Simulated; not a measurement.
# KHf2Zr: one candidate of a structure search, part 3 of 4

The task: take a trial cell of KHf2Zr to zero force and stress.

DFT PBE, scalar-relativistic, plane waves, PAW. The steps go on from the part before.

### 5 Spin check on a coarse mesh

Input file input.yaml:

```yaml
crystal:
  lattice:
    - [5.819415975, 0.0, 0.0]
    - [0.0, 5.819415975, 0.0]
    - [0.0, 0.0, 3.1929148268]
  atoms:
    - { symbol: K, position: [0.5, 0.5, 0.5] }
    - { symbol: Zr, position: [0.0, 0.0, 0.0], spin: 1.0 }
    - { symbol: Hf, position: [0.5, 0.0, 0.0] }
    - { symbol: Hf, position: [0.0, 0.5, 0.0] }
basis:
  ecutwfc: 420
kpoints:
  mp_grid: { grid: [4, 4, 6] }
hamiltonian:
  xc: pbe
scf:
  occupations: { method: gaussian, width: 0.1 }
  lower_state_search: "off"
output:
  forces: true
  stress: true
  eigenvalues: true
  populations: true
magnetization:
  spin_polarized: true
```

On the command line:

```console
dft run input.yaml --threads 1 --pin off --max-ram 2560MiB --backend cpu --events-out ev --progress --plain --runs-dir out
```

Log, shortened:

```text
[...]
SCF converged after 25 iterations
Magnetization: 0.7569 μB (36.8784 up, 36.1216 down)
Absolute magnetization: 0.7613 μB (∫|ρ↑−ρ↓|, with the PAW one-centre terms)
Spin contamination: 0.0154 ħ² per cell (⟨S²⟩ above its minimum at these occupations)
[...]
        0.176966       0.000000       0.000000
        0.000000       0.176966       0.000000
        0.000000       0.000000       0.261698
  P = ⅓ Tr σ = 0.2052 GPa (2.052 kbar)
--- Band table (eV; the first three rows and the last of 48) ---
[...]
--- Löwdin populations: 4 sites ---
  site symbol       q [e]    m [muB]
     0      K      8.6000     0.0111
     1     Zr     12.0833     0.1109
     2     Hf     25.9839     0.2941
     3     Hf     25.9839     0.2941
  spilling = 0.004780 (of n_electrons = 73.000000)
```

It took 59 s on 1 thread of Intel Xeon Platinum 8175M at 2.50GHz (Skylake/Cascade Lake), shared host; peak memory 0.54 GiB.

By site:

| atom | moment in the atom's sphere (μB) | Löwdin electrons |
| --- | --- | --- |
| K1 | 0.05 | 8.60 |
| Zr2 | 0.07 | 12.08 |
| Hf3 | 0.15 | 25.98 |
| Hf4 | 0.15 | 25.98 |

The Löwdin counts miss 0.35 of the 73 electrons, which the atomic orbitals do not span, so they are no charges.

The same cell is solved with trial moments on Zr. The largest site moment that stays is 0.15 μB and the cell's total 0.76 μB. The workflow keeps spin only above 0.25 μB on a site, so the next run goes without spin, although a moment survived, so a magnetic state may lie a little lower.

### 6 Relaxation on the finer mesh

The end of the coarse run is made exact in the group found at a tolerance of 0.06 Å and reduced to its primitive cell.

Input file input.yaml:

```yaml
crystal:
  lattice:
    - [5.819415975, 0.0, 0.0]
    - [0.0, 5.819415975, 0.0]
    - [0.0, 0.0, 3.1929148268]
  atoms:
    - { symbol: K, position: [0.5, 0.5, 0.5] }
    - { symbol: Zr, position: [0.0, 0.0, 0.0] }
    - { symbol: Hf, position: [0.5, 0.0, 0.0] }
    - { symbol: Hf, position: [0.0, 0.5, 0.0] }
basis:
  ecutwfc: 420
kpoints:
  mp_grid: { grid: [8, 8, 14] }
hamiltonian:
  xc: pbe
scf:
  occupations: { method: gaussian, width: 0.1 }
output:
  forces: true
  stress: true
  eigenvalues: true
  write_density: true
  write_potential: true
  elf: true
  volumetric_format: npy
relax:
  adjacent_minimum: "off"
  f_tol: 0.01
  max_steps: 80
  cell: { stress_tol: 0.05 }
```

On the command line:

```console
dft run input.yaml --threads 1 --pin off --max-ram 2560MiB --backend cpu --events-out ev --progress --plain --runs-dir out
```

Log:

```text
Warning: RAYON_NUM_THREADS=1 ignored (pool sized by the plan → 1); use --threads N
[... 10 set-up lines as earlier in the session ...]
Crystal: 4 atoms, lattice volume = 108.130 Å³
Basis set: ecut = 420 eV, 2127 PW (Γ), exchange–correlation on 80×80×48 points (8 copies of the dense FFT grid, shifted against one another)
Bands: 44, of which v1, the nominal top of the filled ones, is band 37 counted from 1 (36 counted from 0)
[... 1 set-up line as earlier in the session ...]
Space group: P4/mmm (ITA 123), of the structure as read, at distance tolerance 4.8e-5 Å
k-points: 120 of 896
[... 10 set-up lines as earlier in the session ...]
SCF iter   1: F=—  HF=-37159.145971 eV  |F-HF|=—  |Δ(HF+E_count)|=         —  Δρ=9.61e-3  dr2=4.20e-1  ethr=1.77e-3  ⟨swp⟩=5.6  Hψ=17195  notcnv=0
preconditioner: auto → Kerker (q_TF=auto, 2.555 Å⁻¹)  [metal: Δε(μ)=0.003 eV  Ē_g=11.042 eV  σ=0.100 eV  W_gap=0.02  n_scr=38 (ndim 8)  ℏωp=24.5 eV  f_vac=0.000  D(μ)=7.13/eV (n_scr^D=78)]
SCF iter   2: F=—  HF=-37159.114559 eV  |F-HF|=—  |Δ(HF+E_count)|=   3.14e-2  Δρ=4.95e-3  dr2=1.02e-1  ethr=5.75e-4  ⟨swp⟩=1.0  Hψ=6240  notcnv=0  defer=4
SCF iter   3: F=—  HF=-37159.103148 eV  |F-HF|=—  |Δ(HF+E_count)|=   1.14e-2  Δρ=1.47e-3  dr2=5.44e-3  ethr=1.40e-4  ⟨swp⟩=2.0  Hψ=5668  notcnv=0  defer=4
SCF iter   4: F=—  HF=-37159.102003 eV  |F-HF|=—  |Δ(HF+E_count)|=   1.15e-3  Δρ=5.05e-4  dr2=3.77e-4  ethr=7.46e-6  ⟨swp⟩=2.0  Hψ=5963  notcnv=0  defer=4
SCF iter   5: F=—  HF=-37159.102004 eV  |F-HF|=—  |Δ(HF+E_count)|=   1.35e-6  Δρ=2.75e-4  dr2=1.05e-4  ethr=5.16e-7  ⟨swp⟩=2.0  Hψ=9507  notcnv=0  defer=4
SCF iter   6: F=—  HF=-37159.101890 eV  |F-HF|=—  |Δ(HF+E_count)|=   1.14e-4  Δρ=1.35e-4  dr2=2.94e-5  ethr=1.43e-7  ⟨swp⟩=2.0  Hψ=9299  notcnv=0  defer=4
SCF iter   7: F=—  HF=-37159.101923 eV  |F-HF|=—  |Δ(HF+E_count)|=   3.28e-5  Δρ=4.13e-5  dr2=2.57e-6  ethr=4.03e-8  ⟨swp⟩=2.0  Hψ=7788  notcnv=0  defer=79
SCF iter   8: F=-37159.101923 eV  HF=-37159.101923 eV  |F-HF|=1.91e-9  |Δ(HF+E_count)|=   9.97e-8  Δρ=7.17e-6  dr2=6.25e-8  ethr=1.37e-10  ⟨swp⟩=10.7  Hψ=40303  notcnv=0
SCF 1 converged in 8 iterations: F = -37159.101923 eV  dr2 = 6.25e-8
relax step   1: F+E_penalty+E_count = -37159.10192304 eV  Δ(F+E_penalty+E_count) = +0.000e0 eV  max|allowed force component| = 4.644e-29 eV/Å  Δτ_max = 0.0000 Å  P = +0.243 GPa  Ω = 108.130 Å³  (8 SCF iters, dr2 threshold 1.00e-7 eV, accepted)
Crystal: 4 atoms, lattice volume = 108.796 Å³
Basis set: ecut = 420 eV, 2175 PW (Γ), exchange–correlation on 80×80×48 points (8 copies of the dense FFT grid, shifted against one another)
[... 2 set-up lines as earlier in the session ...]
iter 1 solved again at ethr=4.38e-6 eV; its pass at ethr=3.10e-3 eV (dr2=3.20e-3 eV) is discarded
SCF iter   1: F=—  HF=-37159.105949 eV  |F-HF|=—  |Δ(HF+E_count)|=         —  Δρ=1.29e-3  dr2=3.44e-3  ethr=4.38e-6  ⟨swp⟩=2.2  Hψ=23663  notcnv=0
preconditioner: auto → Kerker (q_TF=auto, 2.553 Å⁻¹)  [metal: Δε(μ)=0.004 eV  Ē_g=11.062 eV  σ=0.100 eV  W_gap=0.02  n_scr=38 (ndim 8)  ℏωp=24.4 eV  f_vac=0.000  D(μ)=8.12/eV (n_scr^D=86)]
SCF iter   2: F=—  HF=-37159.105519 eV  |F-HF|=—  |Δ(HF+E_count)|=   4.29e-4  Δρ=7.22e-4  dr2=9.34e-4  ethr=4.38e-6  ⟨swp⟩=1.1  Hψ=5294  notcnv=0
SCF iter   3: F=—  HF=-37159.105360 eV  |F-HF|=—  |Δ(HF+E_count)|=   1.59e-4  Δρ=1.78e-4  dr2=5.44e-5  ethr=1.28e-6  ⟨swp⟩=3.0  Hψ=8702  notcnv=0
SCF iter   4: F=—  HF=-37159.105384 eV  |F-HF|=—  |Δ(HF+E_count)|=   2.43e-5  Δρ=1.05e-4  dr2=1.57e-5  ethr=7.45e-8  ⟨swp⟩=2.0  Hψ=9653  notcnv=0
SCF iter   5: F=—  HF=-37159.105379 eV  |F-HF|=—  |Δ(HF+E_count)|=   5.37e-6  Δρ=4.45e-5  dr2=2.64e-6  ethr=2.15e-8  ⟨swp⟩=2.0  Hψ=7679  notcnv=0
SCF iter   6: F=-37159.105379 eV  HF=-37159.105379 eV  |F-HF|=7.41e-9  |Δ(HF+E_count)|=   1.99e-8  Δρ=1.09e-5  dr2=1.20e-7  ethr=5.48e-10  ⟨swp⟩=6.7  Hψ=37783  notcnv=0
SCF 2 converged in 6 iterations: F = -37159.105379 eV  dr2 = 1.20e-7
relax step   2: F+E_penalty+E_count = -37159.10537912 eV  Δ(F+E_penalty+E_count) = -3.456e-3 eV  max|allowed force component| = 1.893e-29 eV/Å  Δτ_max = 0.0000 Å  P = -0.065 GPa  Ω = 108.796 Å³  energy of the carried Pulay correction = -7.436e-5 eV  (6 SCF iters, dr2 threshold 4.00e-7 eV, accepted)
Crystal: 4 atoms, lattice volume = 109.022 Å³
Basis set: ecut = 420 eV, 2107 PW (Γ), exchange–correlation on 80×80×48 points (8 copies of the dense FFT grid, shifted against one another)
iter 1 solved again at ethr=1.98e-4 eV; its pass at ethr=3.10e-3 eV (dr2=1.45e-1 eV) is discarded
SCF iter   1: F=—  HF=-37159.146754 eV  |F-HF|=—  |Δ(HF+E_count)|=         —  Δρ=8.41e-3  dr2=1.48e-1  ethr=1.98e-4  ⟨swp⟩=1.8  Hψ=28333  notcnv=0
preconditioner: auto → Kerker (q_TF=auto, 2.552 Å⁻¹)  [metal: Δε(μ)=0.002 eV  Ē_g=11.052 eV  σ=0.100 eV  W_gap=0.01  n_scr=38 (ndim 8)  ℏωp=24.4 eV  f_vac=0.000  D(μ)=6.95/eV (n_scr^D=78)]
SCF iter   2: F=—  HF=-37159.129014 eV  |F-HF|=—  |Δ(HF+E_count)|=   1.77e-2  Δρ=4.45e-3  dr2=3.51e-2  ethr=1.98e-4  ⟨swp⟩=1.0  Hψ=5283  notcnv=0
SCF iter   3: F=—  HF=-37159.123300 eV  |F-HF|=—  |Δ(HF+E_count)|=   5.71e-3  Δρ=1.00e-3  dr2=1.64e-3  ethr=4.81e-5  ⟨swp⟩=2.0  Hψ=6385  notcnv=0
SCF iter   4: F=—  HF=-37159.123568 eV  |F-HF|=—  |Δ(HF+E_count)|=   2.68e-4  Δρ=5.50e-4  dr2=3.35e-4  ethr=2.24e-6  ⟨swp⟩=2.0  Hψ=9709  notcnv=0
SCF iter   5: F=—  HF=-37159.123025 eV  |F-HF|=—  |Δ(HF+E_count)|=   5.43e-4  Δρ=2.47e-4  dr2=7.11e-5  ethr=4.59e-7  ⟨swp⟩=2.3  Hψ=10637  notcnv=0
SCF iter   6: F=—  HF=-37159.123032 eV  |F-HF|=—  |Δ(HF+E_count)|=   6.66e-6  Δρ=8.06e-5  dr2=8.18e-6  ethr=9.74e-8  ⟨swp⟩=1.9  Hψ=8579  notcnv=0
SCF iter   7: F=—  HF=-37159.123033 eV  |F-HF|=—  |Δ(HF+E_count)|=   1.16e-6  Δρ=2.57e-5  dr2=7.57e-7  ethr=1.12e-8  ⟨swp⟩=2.0  Hψ=7339  notcnv=0
SCF iter   8: F=-37159.123033 eV  HF=-37159.123033 eV  |F-HF|=2.26e-8  |Δ(HF+E_count)|=   1.52e-8  Δρ=5.80e-6  dr2=6.33e-8  ethr=5.48e-10  ⟨swp⟩=12.6  Hψ=48576  notcnv=0
the search or the solves at the SCF's close seem to have found levels that the self-consistency loop had missed (the run counts 1). By its estimate they hold under 1e-12 electrons; where the run keeps them, the occupations were computed again with them
SCF 3 converged in 8 iterations: F = -37159.123033 eV  dr2 = 6.33e-8
  Residual-converged pass: ⟨swp⟩=1.0  Hψ=5764  notcnv=0  max |occ|·‖R‖ = 7.1e-9 eV (tolerance 1.0e-8 eV)  dr2=6.33e-8  dr2_onsite=5.89e-9  max |Δocc| = 2.6e-10
relax step   3: F+E_penalty+E_count = -37159.12303299 eV  Δ(F+E_penalty+E_count) = -1.765e-2 eV  max|allowed force component| = 1.187e-28 eV/Å  Δτ_max = 0.0000 Å  P = -0.260 GPa  Ω = 109.022 Å³  energy of the carried Pulay correction = -6.587e-5 eV  (8 SCF iters, dr2 threshold 4.00e-7 eV, accepted)
[... 13 lines left out ...]
relax step   4: F+E_penalty+E_count = -37159.12971409 eV  Δ(F+E_penalty+E_count) = -6.681e-3 eV  max|allowed force component| = 1.933e-29 eV/Å  Δτ_max = 0.0000 Å  P = +0.153 GPa  Ω = 108.568 Å³  energy of the carried Pulay correction = +2.753e-5 eV  (8 SCF iters, dr2 threshold 4.00e-7 eV, accepted)
[... 13 lines left out ...]
relax step   5: F+E_penalty+E_count = -37159.13173410 eV  Δ(F+E_penalty+E_count) = -2.020e-3 eV  max|allowed force component| = 1.207e-28 eV/Å  Δτ_max = 0.0000 Å  P = -0.119 GPa  Ω = 108.720 Å³  energy of the carried Pulay correction = -1.169e-5 eV  (7 SCF iters, dr2 threshold 4.00e-7 eV, accepted)
[... 12 lines left out ...]
relax step   6: F+E_penalty+E_count = -37159.13335844 eV  Δ(F+E_penalty+E_count) = -1.624e-3 eV  max|allowed force component| = 2.051e-29 eV/Å  Δτ_max = 0.0000 Å  P = +0.016 GPa  Ω = 108.536 Å³  energy of the carried Pulay correction = +1.916e-5 eV  (7 SCF iters, dr2 threshold 4.00e-7 eV, accepted)
Basis set: ecut = 420 eV, 2101 PW (Γ), exchange–correlation on 90×90×40 points (8 copies of the dense FFT grid, shifted against one another)
Initial wavefunctions: pseudopotential atomic-orbital guess (no wavefunctions were taken with the density)
iter 1 solved again at ethr=1.68e-7 eV; its pass at ethr=3.10e-3 eV (dr2=1.23e-4 eV) is discarded
SCF iter   1: F=—  HF=-37159.133488 eV  |F-HF|=—  |Δ(HF+E_count)|=         —  Δρ=5.78e-5  dr2=5.17e-7  ethr=1.68e-7  ⟨swp⟩=3.0  Hψ=29665  notcnv=0
preconditioner: auto → Kerker (q_TF=auto, 2.554 Å⁻¹)  [metal: Δε(μ)=0.005 eV  Ē_g=11.046 eV  σ=0.100 eV  W_gap=0.03  n_scr=30 (ndim 8)  ℏωp=24.4 eV  f_vac=0.000  D(μ)=6.42/eV (n_scr^D=70)]
SCF iter   2: F=—  HF=-37159.133458 eV  |F-HF|=—  |Δ(HF+E_count)|=   3.01e-5  Δρ=3.08e-5  dr2=1.53e-7  ethr=7.08e-10  ⟨swp⟩=2.0  Hψ=9642  notcnv=0
SCF iter   3: F=—  HF=-37159.133459 eV  |F-HF|=—  |Δ(HF+E_count)|=   9.18e-7  Δρ=3.79e-6  dr2=1.82e-8  ethr=2.09e-10  ⟨swp⟩=2.0  Hψ=9455  notcnv=0
SCF iter   4: F=—  HF=-37159.133459 eV  |F-HF|=—  |Δ(HF+E_count)|=   1.02e-8  Δρ=2.02e-6  dr2=7.14e-9  ethr=2.49e-11  ⟨swp⟩=2.0  Hψ=9614  notcnv=0
SCF iter   5: F=—  HF=-37159.133459 eV  |F-HF|=—  |Δ(HF+E_count)|=   1.03e-9  Δρ=9.09e-7  dr2=1.97e-9  ethr=9.78e-12  ⟨swp⟩=2.5  Hψ=9346  notcnv=0
SCF iter   6: F=—  HF=-37159.133459 eV  |F-HF|=—  |Δ(HF+E_count)|=  2.33e-10  Δρ=3.28e-7  dr2=3.60e-10  ethr=2.69e-12  ⟨swp⟩=2.5  Hψ=8949  notcnv=0
SCF iter   7: F=—  HF=-37159.133459 eV  |F-HF|=—  |Δ(HF+E_count)|=  2.18e-11  Δρ=1.42e-7  dr2=4.06e-11  ethr=1.00e-12  ⟨swp⟩=1.8  Hψ=5536  notcnv=0
SCF iter   8: F=-37159.133459 eV  HF=-37159.133459 eV  |F-HF|=2.18e-11  |Δ(HF+E_count)|=  2.18e-11  Δρ=3.89e-8  dr2=2.38e-12  ethr=1.00e-12  ⟨swp⟩=5.1  Hψ=22976  notcnv=0
SCF 7 converged in 8 iterations: F = -37159.133459 eV  dr2 = 2.38e-12
relax step   7: F+E_penalty+E_count = -37159.13345884 eV  Δ(F+E_penalty+E_count) = -1.004e-4 eV  max|allowed force component| = 1.026e-29 eV/Å  Δτ_max = 0.0000 Å  P = +0.014 GPa  Ω = 108.536 Å³  stress off target by 1.40e-2 GPa  SCF on the basis re-selected at this cell (its energy is not comparable with the rows above)  (8 SCF iters)
basis re-selected at this cell: Δ(F+E_penalty+E_count) = -1.004e-4 eV, ΔP = -0.002 GPa vs the last step (what re-selecting the basis moved, of the pressure what is left beyond the Pulay correction that the steps carried, after the strain that the cell walked since its last selection, with what the two solves' SCF thresholds leave and, on support functions, any second-order correction that the steps lacked; it is no measure of the basis error at this ecutwfc). The dense FFT grid was sized anew with the basis: this SCF ran on 45×45×20 points, the steps before it on 40×40×24, so part of this shift can come from that change (see relax.cell in the input reference). This SCF's stress stands 1.40e-2 GPa from its target on what of the cell is left free (relax.cell.stress_tol is 5.00e-2 GPa) and its largest allowed force component is 1.03e-29 eV/Å (relax.f_tol is 1.00e-2 eV/Å): within both
SCF converged after 8 iterations
Free energy (F): -37159.133459 eV
Harris-Foulkes:  -37159.133459 eV  (|F-HF|=2.18e-11)
Internal energy: -37159.101354 eV  (E = F + TS)
E sigma→0 (E₀):  -37159.117407 eV
Entropy (-TS):   -0.032105 eV (-8.026 meV/atom)
Fermi energy:    12.664970 eV
--- Per-component energies (eV) ---
  E_band       = -464.501512
  E_kinetic    = 1435.241463
  E_local      = -14194.052284  (includes V_loc(G=0)·N_el)
  E_nonlocal   = -2393.769618
  E_hartree    = 6419.116662
  E_xc         = -894.197998
  E_vxc        = -884.422143  (∫ρ·V_xc dr)
  E_paw        = -17591.624601  (= ΣΔE_a)
  E_vpaw       = 2734.267687  (= ΣTr[D̂ρ^β])
  E_aug_tail   = 0.000019  (compensation charges beyond the density's cutoff)
  E_ewald      = -9939.814997
  E_smearing   = -0.032105  (= −TS)
  E_closure    = -0.000000  (closes the sum)
  Σ components = -37159.133459   (vs F -37159.133459, Δ=0.00e0)
--- Forces (eV/Å), atoms counted from 1 ---
  atom   1  K      0.00000000     0.00000000     0.00000000
  atom   2  Zr     0.00000000     0.00000000     0.00000000
  atom   3  Hf    -0.00000000     0.00000000     0.00000000
  atom   4  Hf     0.00000000     0.00000000     0.00000000
  max |Σ_I F_I| component: 9.47e-30 eV/Å
--- Stress (GPa, compression-positive) ---
        0.014045      -0.000000       0.000000
       -0.000000       0.014045       0.000000
        0.000000       0.000000       0.013284
  P = ⅓ Tr σ = 0.0138 GPa (0.138 kbar)
--- Band table (eV; the first three rows and the last of 120) ---
  k-point 0: bands = ["-49.6508", "-49.6503", "-35.8858", "-18.5151", "-18.5151", "-18.4136", "-18.2848", "-18.2848", "-17.7998", "-17.7979", "-13.8951", "-13.8951", "-13.4913", "-1.9496", "-1.9496", "-1.2209", "0.3160", "0.3160", "0.3286", "0.3286", "0.3674", "0.3686", "0.3846", "0.3846", "0.3960", "0.3974", "0.4335", "0.4335", "0.4889", "0.4896", "7.2876", "9.4409", "10.5510", "11.2536", "11.4020", "11.6192", "12.1326", "12.9542", "12.9542", "13.5647", "15.0647", "15.5237", "15.5237", "16.4623"]
  k-point 1: bands = ["-49.6487", "-49.6482", "-35.8806", "-18.5112", "-18.5112", "-18.4017", "-18.2808", "-18.2808", "-17.8364", "-17.8351", "-13.8899", "-13.8899", "-13.5403", "-1.9373", "-1.9373", "-1.3161", "0.3166", "0.3166", "0.3288", "0.3288", "0.3662", "0.3671", "0.3863", "0.3863", "0.3953", "0.3967", "0.4356", "0.4356", "0.4851", "0.4857", "7.4192", "9.6110", "10.6109", "11.4119", "11.5183", "11.6886", "12.2883", "12.8057", "12.8057", "13.6373", "15.0951", "15.3564", "15.3564", "16.0828"]
  k-point 2: bands = ["-49.6427", "-49.6422", "-35.8659", "-18.5001", "-18.5001", "-18.3690", "-18.2697", "-18.2697", "-17.9382", "-17.9372", "-13.8751", "-13.8751", "-13.6759", "-1.9026", "-1.9026", "-1.5747", "0.3182", "0.3182", "0.3292", "0.3292", "0.3625", "0.3631", "0.3911", "0.3911", "0.3931", "0.3948", "0.4415", "0.4415", "0.4749", "0.4756", "7.7928", "10.0797", "10.7865", "11.7814", "11.8702", "11.9097", "12.4069", "12.4069", "12.8034", "13.8547", "14.8148", "14.8148", "15.1820", "15.6567"]
  k-point 119: bands = ["-49.6075", "-49.6075", "-35.7797", "-18.5137", "-18.5137", "-18.4428", "-18.4260", "-18.1878", "-18.1768", "-18.1511", "-14.4231", "-13.8287", "-13.8287", "-2.8849", "-1.6775", "-1.6775", "0.3241", "0.3260", "0.3285", "0.3310", "0.3435", "0.3435", "0.3827", "0.3827", "0.4232", "0.4258", "0.4293", "0.4293", "0.4767", "0.4777", "11.1606", "11.3256", "11.7394", "11.7394", "11.8129", "11.8129", "12.2805", "12.8253", "13.6795", "13.8462", "14.1368", "14.1368", "14.3724", "15.4051"]
--- Relaxed structure (6 steps of the walk, 6 accepted, 1 SCFs on fresh bases) ---
  F+E_penalty+E_count = -37159.13345884 eV   max|allowed force component| = 1.026e-29 eV/Å   (the final SCF, on the basis selected at the relaxed cell)
  cell:  # Å, volume = 108.5364 Å³
    - [6.035244864287642, -4.705088941319614e-34, 0.0]
    - [-9.410177882639227e-34, 6.035244864287642, 0.0]
    - [0.0, 0.0, 2.979790979895451]
  atoms:
    - { symbol: K, position: [0.5, 0.5, 0.5] }
    - { symbol: Zr, position: [-1.6828728780276242e-36, -8.03688577758729e-37, 0.0] }
    - { symbol: Hf, position: [0.5, 1.6475237102971157e-36, 0.0] }
    - { symbol: Hf, position: [1.4308838109201157e-36, 0.5, 0.0] }
```

Run time: 8.3 min. Hardware: 1 thread of Intel Xeon Platinum 8175M at 2.50GHz (Skylake/Cascade Lake), shared host; peak memory 0.74 GiB.

The steps of the relaxation:

| step | E - E(step 1) (eV/cell) | largest force component (eV/Å) | pressure (GPa) | volume (Å³) |
| --- | --- | --- | --- | --- |
| 1 | 0.0000 | 0.0000 | 0.24 | 108.13 |
| 2 | -0.0035 | 0.0000 | -0.07 | 108.80 |
| 3 | -0.0211 | 0.0000 | -0.26 | 109.02 |
| 4 | -0.0278 | 0.0000 | 0.15 | 108.57 |
| 5 | -0.0298 | 0.0000 | -0.12 | 108.72 |
| 6 | -0.0314 | 0.0000 | 0.02 | 108.54 |
| 7 | -0.0315 | 0.0000 | 0.01 | 108.54 |

Step 1 is the start. Step 7 repeats the geometry before it on a plane-wave basis chosen anew for that cell, so its energy need not be comparable with the rows above.

|  | before | after | change |
| --- | --- | --- | --- |
| a (Å) | 5.819 | 6.035 | +3.7 % |
| b (Å) | 5.819 | 6.035 | +3.7 % |
| c (Å) | 3.193 | 2.980 | -6.7 % |
| volume (Å³/atom) | 27.03 | 27.13 | +0.4 % |
| shortest distance (Å) | 2.910 | 2.980 | +2.4 % |
| space group (0.01 Å) | P4/mmm | P4/mmm | same |

The run keeps the 16 symmetry operations of the start, so it could not have lowered the symmetry.

Density in a lattice plane of the grid's cell (edges 6.04 and 6.04 Å, at 0.000 of the third edge), which holds Zr and Hf.

Ten even steps from ' ' (0.06 e/Å³) to '@' (34.16 e/Å³):
```
....                ::++**++::                ..
                      ..::..                    
                                                
                                                
                                                
                                                
                                                
::..                                          ..
##++::                                      ::++
@@##--                                      --##
##++::                                      ::++
::..                                          ..
                                                
                                                
                                                
                                                
                                                
                      ..::..                    
....                ::++**++::                ..
  ....            ..--##@@##--..            ....
```
Columns run along the first of these edges and rows up along the second, over one cell in 24 and 20 even steps from the bottom left corner. Atoms in the plane (fractional): Zr at (1.00, 1.00), Hf at (0.50, 0.00), Hf at (0.00, 0.50).

ELF in the same plane.

Values, 12 rows by 12 columns:
```
0.75 0.75 0.26 0.32 0.24 0.70 0.83 0.70 0.24 0.32 0.26 0.75
0.47 0.26 0.20 0.47 0.27 0.17 0.25 0.17 0.27 0.47 0.20 0.26
0.29 0.32 0.47 0.63 0.53 0.21 0.11 0.21 0.53 0.63 0.47 0.32
0.32 0.24 0.27 0.53 0.43 0.15 0.08 0.15 0.43 0.53 0.27 0.24
0.83 0.70 0.17 0.21 0.15 0.04 0.03 0.04 0.15 0.21 0.17 0.70
0.79 0.83 0.25 0.11 0.08 0.03 0.03 0.03 0.08 0.11 0.25 0.83
0.83 0.70 0.17 0.21 0.15 0.04 0.03 0.04 0.15 0.21 0.17 0.70
0.32 0.24 0.27 0.53 0.43 0.15 0.08 0.15 0.43 0.53 0.27 0.24
0.29 0.32 0.47 0.63 0.53 0.21 0.11 0.21 0.53 0.63 0.47 0.32
0.47 0.26 0.20 0.47 0.27 0.17 0.25 0.17 0.27 0.47 0.20 0.26
0.75 0.75 0.26 0.32 0.24 0.70 0.83 0.70 0.24 0.32 0.26 0.75
0.00 0.75 0.47 0.29 0.32 0.83 0.79 0.83 0.32 0.29 0.47 0.75
```
Columns run along the first of these edges and rows up along the second, over one cell in 12 and 12 even steps from the bottom left corner. Atoms in the plane (fractional): Zr at (1.00, 1.00), Hf at (0.50, 0.00), Hf at (0.00, 0.50).

Both are smooth fields of the valence electrons: close to the nuclei they are not physical.

Outside the cores ELF peaks at 0.65 between the atoms, 2.1 Å from Hf.

(Continued in part 4 of 4.)
